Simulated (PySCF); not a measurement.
**C3H8MgO (SMILES C[CH2][Mg][O]C) at 6 levels**

We compute a comparison of 6 runs (HF/STO-3G, HF/3-21G, HF/def2-SVP, wB97X/6-31G, B3LYP/6-31G*) of C3H8MgO. 

The calculation is run with PySCF 2.14.0.

## (1) Starting point

C3H8MgO has 13 atoms, charge 0, and is taken as a singlet. SMILES: `C[CH2][Mg][O]C`. The coordinates come from a PBE0-D4/def2-TZVP relaxation.

Bond lengths: C1–C2 1.530 Å, C2–Mg3 2.090 Å, Mg3–O4 1.768 Å, O4–C5 1.375 Å, C1–H6 1.094 Å, C1–H7 1.094 Å, C1–H8 1.097 Å, C2–H9 1.097 Å, C2–H10 1.097 Å, C5–H11 1.100 Å, C5–H12 1.100 Å, C5–H13 1.100 Å. Some angles: C1–C2–Mg3 116.6°, C2–Mg3–O4 179.8°, Mg3–O4–C5 179.9°, C1–C2–H9 109.7°, C1–C2–H10 109.7°, Mg3–C2–H9 107.6°, Mg3–C2–H10 107.6°, C2–C1–H6 112.1°, C2–C1–H7 112.1°, C2–C1–H8 112.4°.

## (2) Energy and gradient at HF/STO-3G (run 1)

Contents of calc.py:

```python
# C[CH2][Mg][O]C
import pyscf.grad
from pyscf import gto, scf

system = gto.Mole()
system.atom = '''
C     -0.043653     4.685765     2.087203
C      1.256101     2.153154     2.592515
Mg     0.385126    -0.805968     0.125100
O     -0.343174    -3.317603    -1.955489
C     -0.913116    -5.267045    -3.576118
H     -2.103832     4.534398     2.179421
H      0.411582     5.433152     0.213728
H      0.505502     6.141988     3.455931
H      3.313635     2.406755     2.567760
H      0.819952     1.515749     4.516445
H      0.133415    -6.999924    -3.101985
H     -2.935501    -5.747980    -3.529064
H     -0.447109    -4.797637    -5.547291
'''
system.verbose = 3
system.max_memory = 1860
system.basis = 'sto-3g'
system.unit = 'bohr'
system.build()

hf = scf.RHF(system)
hf.conv_tol = 1e-10
hf.kernel()
if not hf.converged:
    hf = hf.newton().run(hf.mo_coeff, hf.mo_occ)

etot = hf.e_tot
print('Final energy', etot)
grad = hf.Gradients().kernel()
dip = hf.dip_moment()
pop, q = hf.mulliken_pop()
```

Launch:

```
$ OMP_NUM_THREADS=1 python calc.py
```

The program printed:

```text
converged SCF energy = -387.848060823623
Final energy -387.84806082362326
--------------- RHF gradients ---------------
         x                y                z
0 C     0.0050624235    -0.0149200835    -0.0003676786
1 C    -0.0020971331     0.0541355922     0.0221211803
2 Mg     0.0066729931     0.0165580942     0.0161176639
3 O    -0.0159687061    -0.0543344577    -0.0452782355
4 C    -0.0035441863    -0.0123094951    -0.0102261351
5 H    -0.0053196451     0.0007155907    -0.0003655393
6 H     0.0001735939     0.0026741714    -0.0046651393
7 H     0.0021290851     0.0040518377     0.0045908339
8 H     0.0083786112    -0.0041158289    -0.0001359254
9 H     0.0003178934    -0.0069925832     0.0061342024
10 H     0.0010190409     0.0052410261     0.0037094995
11 H     0.0019551044     0.0047977163     0.0038604829
12 H     0.0012209254     0.0044984197     0.0045047902
----------------------------------------------
Dipole moment(X, Y, Z, Debye):  0.23078,  0.02420,  0.30692
 ** Mulliken pop  **
pop of  0 C 1s            1.99205
pop of  0 C 2s            1.18733
pop of  0 C 2px           0.99542
pop of  0 C 2py           1.00900
pop of  0 C 2pz           0.99660
pop of  1 C 1s            1.99238
pop of  1 C 2s            1.25012
pop of  1 C 2px           0.95573
pop of  1 C 2py           1.05224
pop of  1 C 2pz           1.09324
pop of  2 Mg 1s           1.99902
pop of  2 Mg 2s           1.96756
pop of  2 Mg 3s           0.55831
pop of  2 Mg 2px          1.88091
pop of  2 Mg 2py          1.89421
pop of  2 Mg 2pz          1.88941
pop of  2 Mg 3px          0.20068
pop of  2 Mg 3py          0.32052
pop of  2 Mg 3pz          0.27694
pop of  3 O 1s            1.99725
pop of  3 O 2s            1.74724
pop of  3 O 2px           1.85099
pop of  3 O 2py           1.42576
pop of  3 O 2pz           1.56947
pop of  4 C 1s            1.99228
pop of  4 C 2s            1.16556
pop of  4 C 2px           0.99511
pop of  4 C 2py           0.92908
pop of  4 C 2pz           0.95144
pop of  5 H 1s            0.96963
pop of  6 H 1s            0.96962
pop of  7 H 1s            0.96118
pop of  8 H 1s            1.00717
pop of  9 H 1s            1.00716
pop of  10 H 1s           0.98321
pop of  11 H 1s           0.98308
pop of  12 H 1s           0.98306
 ** Mulliken atomic charges  **
charge of    0C =     -0.18041
charge of    1C =     -0.34371
charge of    2Mg =      1.01243
charge of    3O =     -0.59072
charge of    4C =     -0.03347
charge of    5H =      0.03037
charge of    6H =      0.03038
charge of    7H =      0.03882
charge of    8H =     -0.00717
charge of    9H =     -0.00716
charge of   10H =      0.01679
charge of   11H =      0.01692
charge of   12H =      0.01694
```

It took 2.3 s on 1 thread of Intel Xeon at 2.70GHz, shared host; peak memory 0.12 GiB.

## (3) Energy and gradient at HF/3-21G (run 2)

Contents of input.py:

```python
import pyscf.grad
from pyscf import gto

molecule = gto.M(
    atom='''
C       -0.023100       2.479600       1.104500
C        0.664700       1.139400       1.371900
Mg       0.203800      -0.426500       0.066200
O       -0.181600      -1.755600      -1.034800
C       -0.483200      -2.787200      -1.892400
H       -1.113300       2.399500       1.153300
H        0.217800       2.875100       0.113100
H        0.267500       3.250200       1.828800
H        1.753500       1.273600       1.358800
H        0.433900       0.802100       2.390000
H        0.070600      -3.704200      -1.641500
H       -1.553400      -3.041700      -1.867500
H       -0.236600      -2.538800      -2.935500
''',
    verbose=4,
    spin=0,
    max_memory=1860,
    basis='3-21g',
)

mf = molecule.RHF()
mf.conv_tol = 1e-10
mf.kernel()
if not mf.converged:
    mf = mf.newton().run(mf.mo_coeff, mf.mo_occ)

etot = mf.e_tot
print(f'total energy: {etot:.8f} hartree')
grad = mf.Gradients().kernel()
mf.analyze()
```

Launch:

```
$ OMP_NUM_THREADS=1 python input.py
```

The program printed:

```text
PySCF version 2.14.0

[... 69 lines left out ...]
converged SCF energy = -390.547374381381
[... 22 lines left out ...]
MO #2   energy= -20.3595292948341  occ= 2
[... 8 lines left out ...]
MO #11  energy= -0.987702349798632 occ= 2
[... 8 lines left out ...]
MO #20  energy= -0.460777628058685 occ= 2
[... 8 lines left out ...]
MO #29  energy= 0.30952433672323   occ= 0
[... 8 lines left out ...]
MO #38  energy= 0.423874802440977  occ= 0
[... 8 lines left out ...]
MO #47  energy= 1.0701334607253    occ= 0
[... 8 lines left out ...]
MO #56  energy= 1.38811188980147   occ= 0
[... 8 lines left out ...]
MO #65  energy= 3.44237829069742   occ= 0
[... 81 lines left out ...]
Dipole moment(X, Y, Z, Debye):  0.09270, -0.15015,  0.05041
```

Run time: 2.8 s. Hardware: 1 thread of Intel Xeon at 2.70GHz, shared host; peak memory 0.14 GiB.

Runs 3 to 5 aren't shown in full; the table further down has their settings and results.

## (4) Energy and forces at B3LYP/6-31G(d) (Cartesian functions) (run 6)

Contents of input.py:

```python
import pyscf.grad
from pyscf import gto, dft

mol = gto.M(
    atom=[
    ('C', (-0.023100, 2.479600, 1.104500)),
    ('C', (0.664700, 1.139400, 1.371900)),
    ('Mg', (0.203800, -0.426500, 0.066200)),
    ('O', (-0.181600, -1.755600, -1.034800)),
    ('C', (-0.483200, -2.787200, -1.892400)),
    ('H', (-1.113300, 2.399500, 1.153300)),
    ('H', (0.217800, 2.875100, 0.113100)),
    ('H', (0.267500, 3.250200, 1.828800)),
    ('H', (1.753500, 1.273600, 1.358800)),
    ('H', (0.433900, 0.802100, 2.390000)),
    ('H', (0.070600, -3.704200, -1.641500)),
    ('H', (-1.553400, -3.041700, -1.867500)),
    ('H', (-0.236600, -2.538800, -2.935500)),
],
    verbose=3,
    cart=True,
    basis='6-31g*',
    max_memory=1860,
)

myscf = dft.RKS(mol, xc='b3lyp')
myscf.grids.level = 5
myscf.conv_tol = 1e-10
myscf.kernel()
if not myscf.converged:
    myscf = myscf.newton().run(myscf.mo_coeff, myscf.mo_occ)

etot = myscf.e_tot
print('E(%s) = %.9f' % ('B3LYP', etot))
grad = myscf.Gradients().kernel()
myscf.analyze()
```

Launch:

```
$ OMP_NUM_THREADS=1 python input.py
```

The program printed:

```text
converged SCF energy = -394.458200982362
[... 16 lines left out ...]
MO #7   energy= -1.8295773558281   occ= 2
[... 10 lines left out ...]
MO #18  energy= -0.398673260367274 occ= 2
[... 10 lines left out ...]
MO #29  energy= 0.147422009498108  occ= 0
[... 10 lines left out ...]
MO #40  energy= 0.291073116620916  occ= 0
[... 10 lines left out ...]
MO #51  energy= 0.611985291492359  occ= 0
[... 10 lines left out ...]
MO #62  energy= 0.966190941081617  occ= 0
[... 10 lines left out ...]
MO #73  energy= 1.66114599076707   occ= 0
[... 10 lines left out ...]
MO #84  energy= 2.22274395641232   occ= 0
[... 10 lines left out ...]
MO #95  energy= 4.43210618783919   occ= 0
[... 14 lines left out ...]
Dipole moment(X, Y, Z, Debye):  0.15382,  0.20397,  0.29045
```

Run time: 49 s. Hardware: 1 thread of Intel Xeon at 2.70GHz, shared host; peak memory 0.97 GiB.

## (5) Overview of the runs

```
run                               level  integration grid  Cartesian functions  energy (Eh)  dipole moment (D)  HOMO energy (eV)  LUMO energy (eV)  wall time
  1                           HF/STO-3G                 –                   no  -387.848061               0.38             -6.13             10.10      2.3 s
  2                            HF/3-21G                 –                   no  -390.547374               0.18             -9.22              2.18      2.8 s
  3                         HF/def2-SVP                 –                   no  -392.532272               0.22             -9.43              1.41       16 s
  4                         wB97X/6-31G                 5                   no  -394.323179               0.18             -8.84              1.33       46 s
  5  B3LYP/6-31G* (spherical functions)                 5                   no  -394.453864               0.39             -6.33             -0.72       43 s
  6  B3LYP/6-31G* (Cartesian functions)                 5                  yes  -394.458201               0.39             -6.33             -0.73       49 s
```

## (6) Results

```
                       quantity          value
            run 6: total energy  -394.45820 Eh
           run 6: dipole moment         0.39 D
             run 6: HOMO energy       -6.33 eV
             run 6: LUMO energy       -0.73 eV
           run 6: HOMO–LUMO gap        5.60 eV
run 6: largest force on an atom     0.195 eV/Å
```

The dipole moment (its size) runs from 0.18 D (wB97X/6-31G) to 0.39 D (B3LYP/6-31G*). The two ends differ in method and basis. The HOMO–LUMO gap runs from 5.60 eV (B3LYP/6-31G*) to 16.23 eV (HF/STO-3G). Totals of different functionals can't be ranked against each other. In run 1 the basis is minimal, so the values are rough. All runs together took 2.6 min, the longest 49 s.
